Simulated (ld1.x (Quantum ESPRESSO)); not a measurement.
# Pseudopotential generation for helium: ultrasoft, BP86

Task: generate the file, and judge it by its errors in other configurations, its logarithmic derivatives, its ghosts and its cutoff.

Program: ld1.x (Quantum ESPRESSO) 7.5. Reference atom: BP86, scalar-relativistic, spherical and spin-unpolarised. All values are calculated.

## Step 1: Settings

Typed settings, in words:

```
element                 : helium (He, Z = 2)
type                    : ultrasoft
frozen core             : none
valence charge          : 2
reference configuration : 1s2
partial waves           : 1s (bound): rcut 0.45, rcutus 0.60 bohr; 1s channel at -0.4 Ry: rcut 0.45, rcutus 0.60 bohr; 2p channel at -0.2 Ry: rcut 0.40, rcutus 0.55 bohr; 2p channel at 1.9 Ry: rcut 0.40, rcutus 0.55 bohr
local potential         : all-electron potential smoothed inside 0.40 bohr (lloc = -1)
core correction         : not asked for
augmentation charge     : PSQ, radius 0.30 bohr
```

## Step 2: Generation

The input, He.in:

```
 &input
   title='He', zed=2., rel=1, dft='BP', iswitch=3,
   config='[He] 2p-2',
   nld=2, rlderiv=0.65, eminld=-3.0, emaxld=5.0, deld=0.02
 /
 &inputp
   pseudotype=3, tm=.true., lloc=-1, rcloc=0.40,
   nlcc=.false.,
   which_augfun='PSQ', rmatch_augfun=0.30,
   file_pseudopw='He.UPF', file_wfcaegen='ae.wfc', file_wfcncgen='nc.wfc', file_beta='beta', file_chi='chi', file_wfcusgen='us.wfc'
 /
4
1S  1  0   2.00   0.00  0.45  0.60  0.0
1S  1  0   0.00  -0.40  0.45  0.60  0.0
2P  2  1  -2.00  -0.20  0.40  0.55  0.0
2P  2  1  -2.00   1.90  0.40  0.55  0.0
 &test
   configts(1)='1s2'
 /
```

Run with:

```bash
$ ld1.x < He.in > He.out
```

What the program wrote to He.out (without the banner and most projector matrices):

```text
     Program LD1 v.7.5
     --------------------------- All-electron run ----------------------------

     He
     scalar relativistic calculation

     atomic number is  2.00
     dft =BP   lsd =0 sic =0 latt =0  beta=0.20 tr2=1.0E-14
     Exchange-correlation= BP
                           (   1   1   1   1   0   0   0)
     mesh = 985 r(mesh) = 100.16840 a.u. xmin = -7.00 dx = 0.01250
     1 Ry =  13.60569312 eV, c = 137.03599908

     n l     nl                  e(Ry)          e(Ha)          e(eV)
     1 0     1S 1( 2.00)        -1.1679        -0.5839       -15.8895

     final scf error:  3.7E-15 reached in  31 iterations

     Etot =      -5.813019 Ry,      -2.906510 Ha,     -79.090159 eV

     Ekin =       5.723876 Ry,       2.861938 Ha,      77.877296 eV
     Encl =     -13.476368 Ry,      -6.738184 Ha,    -183.355334 eV
     Eh   =       4.062561 Ry,       2.031281 Ha,      55.273964 eV
     Exc  =      -2.123088 Ry,      -1.061544 Ha,     -28.886085 eV

     normalization and overlap integrals

     s(1S/1S) =  1.000000  <r> =   0.9423  <r2> =    1.2412  r(max) =   0.5595

     ------------------------ End of All-electron run ------------------------

     --------------------- Generating US pseudopotential ---------------------

      Generating local potential from pseudized AE potential:
      Matching radius rcloc =   0.4000

      Local pseudo, rcloc= 0.399 Estimated cut-off energy=   144.90 Ry
      Wfc-us  1S rcutus= 0.596  Estimated cut-off energy=   125.79 Ry
      Wfc-us  1S rcutus= 0.596  Estimated cut-off energy=   127.81 Ry
      Wfc-us  2P rcutus= 0.553  Estimated cut-off energy=   222.43 Ry
      Wfc-us  2P rcutus= 0.553  Estimated cut-off energy=   224.47 Ry

     Q pseudized with Bessel functions
     Expected ecutrho=    2565.1303 due to l1=  1   l2=  1

     ------------------- End of pseudopotential generation -------------------

     [... the all-electron block is printed once more ...]


     Computing logarithmic derivative in   0.64605
     Computing logarithmic derivative in   0.64605
     Computing the partial wave expansion
     R is outside the sphere for l=    0 j= 0.00
     R is outside the sphere for l=    0 j= 0.00
     R is outside the sphere for l=    1 j= 0.00
     R is outside the sphere for l=    1 j= 0.00

     ---------------------- Testing the pseudopotential ----------------------

     He
     scalar relativistic calculation

     atomic number is  2.00   valence charge is  2.00
     dft =BP   lsd =0 sic =0 latt =0  beta=0.20 tr2=1.0E-14
     mesh = 985 r(mesh) = 100.16840 xmin = -7.00 dx = 0.01250

     n l     nl             e AE (Ry)        e PS (Ry)    De AE-PS (Ry)
     1 0     1S   1( 2.00)       -1.16785       -1.16788        0.00003

     eps = 2.9E-15  iter =  4

     Etot =      -5.813019 Ry,      -2.906510 Ha,     -79.090159 eV
     Etotps =    -5.812873 Ry,      -2.906437 Ha,     -79.088170 eV

     Ekin =       5.154516 Ry,       2.577258 Ha,      70.130761 eV
     Encl =     -12.541736 Ry,      -6.270868 Ha,    -170.639016 eV
     Ehrt =       4.062331 Ry,       2.031165 Ha,      55.270825 eV
     Ecxc =      -2.122411 Ry,      -1.061205 Ha,     -28.876868 eV
     Epseu=      -0.365573 Ry,      -0.182786 Ha,      -4.973871 eV

     ---------------------- End of pseudopotential test ----------------------
```

Wall time 2.2 s (1 thread, shared host). This counts the later configuration tests of the new file too.

Partial waves on a coarse radial grid (AE all-electron, PS pseudo):

```tsv
r (bohr)	1s AE	1s PS
0.030	0.1361	0.1001
0.060	0.2562	0.1985
0.090	0.3618	0.2938
0.120	0.4544	0.3846
0.150	0.5352	0.4696
0.180	0.6053	0.5478
0.210	0.6659	0.6184
0.240	0.7180	0.6810
0.270	0.7623	0.7353
0.300	0.7997	0.7815
0.330	0.8309	0.8198
0.360	0.8566	0.8507
0.390	0.8774	0.8749
0.420	0.8937	0.8933
0.450	0.9061	0.9065
0.480	0.9149	0.9155
0.510	0.9206	0.9210
0.540	0.9236	0.9237
0.570	0.9240	0.9240
0.600	0.9222	0.9222
0.630	0.9185	0.9185
0.660	0.9131	0.9131
0.690	0.9062	0.9062
0.720	0.8980	0.8980
0.750	0.8885	0.8885
0.780	0.8781	0.8781
```

## Step 3: Configuration tests

The input, He.test.in:

```
 &input
   title='He', zed=2., rel=1, dft='BP', iswitch=2,
   config='[He] 2p-2'
 /
 &test
   file_pseudo='He.UPF', nconf=3,
   configts(1)='1s2',
   configts(2)='1s1',
   configts(3)='1s1.5'
 /
```

Run with:

```bash
$ ld1.x < He.test.in > He.test.out
```

He.test.out, the pseudopotential blocks (excerpt; [...] marks lines left out):

```text
     ---------------------- Testing the pseudopotential ----------------------

     He
     scalar relativistic calculation

     atomic number is  2.00   valence charge is  2.00
     dft =BP   lsd =0 sic =0 latt =0  beta=0.20 tr2=1.0E-14
     mesh = 985 r(mesh) = 100.16840 xmin = -7.00 dx = 0.01250

     n l     nl             e AE (Ry)        e PS (Ry)    De AE-PS (Ry)
     1 0     1S   1( 2.00)       -1.16785       -1.16788        0.00003

     eps = 1.6E-15  iter =  4

     Etot =      -5.813019 Ry,      -2.906510 Ha,     -79.090159 eV
     Etotps =    -5.812873 Ry,      -2.906437 Ha,     -79.088170 eV

     Ekin =       5.154516 Ry,       2.577258 Ha,      70.130761 eV
     Encl =     -12.541736 Ry,      -6.270868 Ha,    -170.639017 eV
     Ehrt =       4.062331 Ry,       2.031165 Ha,      55.270826 eV
     Ecxc =      -2.122411 Ry,      -1.061205 Ha,     -28.876868 eV
     Epseu=      -0.365573 Ry,      -0.182786 Ha,      -4.973871 eV

     ---------------------- End of pseudopotential test ----------------------

     ---------------------- Testing the pseudopotential ----------------------

     He
     [...]
     n l     nl             e AE (Ry)        e PS (Ry)    De AE-PS (Ry)
     1 0     1S   1( 1.00)       -2.88651       -2.88644       -0.00008

     eps = 3.8E-15  iter =  7

     Etot =      -3.821406 Ry,      -1.910703 Ha,     -51.992872 eV
     Etotps =    -3.821264 Ry,      -1.910632 Ha,     -51.990941 eV
     dEtot_ae =       1.991614 Ry
     dEtot_ps =       1.991610 Ry,   Delta E=       0.000004 Ry

     [...]
     ---------------------- End of pseudopotential test ----------------------

     ---------------------- Testing the pseudopotential ----------------------

     He
     [...]
     n l     nl             e AE (Ry)        e PS (Ry)    De AE-PS (Ry)
     1 0     1S   1( 1.50)       -1.97364       -1.97363       -0.00002

     eps = 5.4E-15  iter =  6

     Etot =      -5.032699 Ry,      -2.516350 Ha,     -68.473358 eV
     Etotps =    -5.032543 Ry,      -2.516271 Ha,     -68.471233 eV
     dEtot_ae =       0.780320 Ry
     dEtot_ps =       0.780330 Ry,   Delta E=      -0.000010 Ry

     [...]
     ---------------------- End of pseudopotential test ----------------------
```

Energies count from the reference configuration 1s2; the error is all-electron less pseudo.

| valence configuration | charge | ΔE all-electron (eV) | error AE − PS (meV) |
| --- | --- | --- | --- |
| 1s1 | +1 | 27.097 | +0.1 |
| 1s1.5 | +0.5 | 10.617 | -0.1 |

## Step 4: Logarithmic derivatives

Taken from the files of the generation run. The phase is arctan(r·u′/u) with u = r·R, unwrapped, with energies in Ry. A pole is an energy at which the radial function vanishes at the test radius. The pseudo phase is shifted by a multiple of π to meet the all-electron one at the reference energy. Levels narrower than the energy grid can be missing from the poles. The last column is the largest difference on the grid between −1 and +1 Ry.

```tsv
channel	radius (bohr)	reference (Ry)	poles AE	poles PS	window around the reference with phases within 0.05 rad (Ry)	largest difference near zero (rad)
s	0.65	-1.17	none	none	the whole range	0.000
p	0.65	-0.20	none	none	the whole range	0.000
```

Phases (rad) along the scan:

```tsv
E (Ry)	s AE	s PS	p AE	p PS
-3.00	0.322	0.322	1.081	1.081
-2.52	0.220	0.220	1.071	1.071
-2.04	0.106	0.106	1.061	1.061
-1.56	-0.017	-0.017	1.050	1.050
-1.08	-0.147	-0.147	1.039	1.039
-0.60	-0.280	-0.280	1.027	1.027
-0.12	-0.412	-0.412	1.014	1.014
0.36	-0.538	-0.538	1.001	1.001
0.84	-0.655	-0.655	0.987	0.987
1.32	-0.762	-0.762	0.972	0.972
1.80	-0.858	-0.858	0.956	0.956
2.28	-0.943	-0.943	0.939	0.939
2.76	-1.018	-1.018	0.921	0.921
3.24	-1.084	-1.084	0.902	0.902
3.72	-1.142	-1.142	0.881	0.881
4.20	-1.193	-1.194	0.860	0.860
4.68	-1.239	-1.239	0.836	0.836
```

## Step 5: What came out

```
                                                quantity                value
                                                 cutoffs       not determined
                                            bound ghosts       not determined
                            largest test error (AE − PS)  -0.1 meV, for 1s1.5
largest phase difference near zero energy, channels read            0.000 rad
               density cutoff estimated by the generator              2565 Ry
```

**Reading.** By total energies transferability is very good: the largest error is 0.1 meV on 10.6 eV, for 1s1.5. Ghosts could not be judged. Near zero energy the phases of the channels with partial waves agree within 0.001 rad. All of this concerns the isolated atom, not yet a solid.
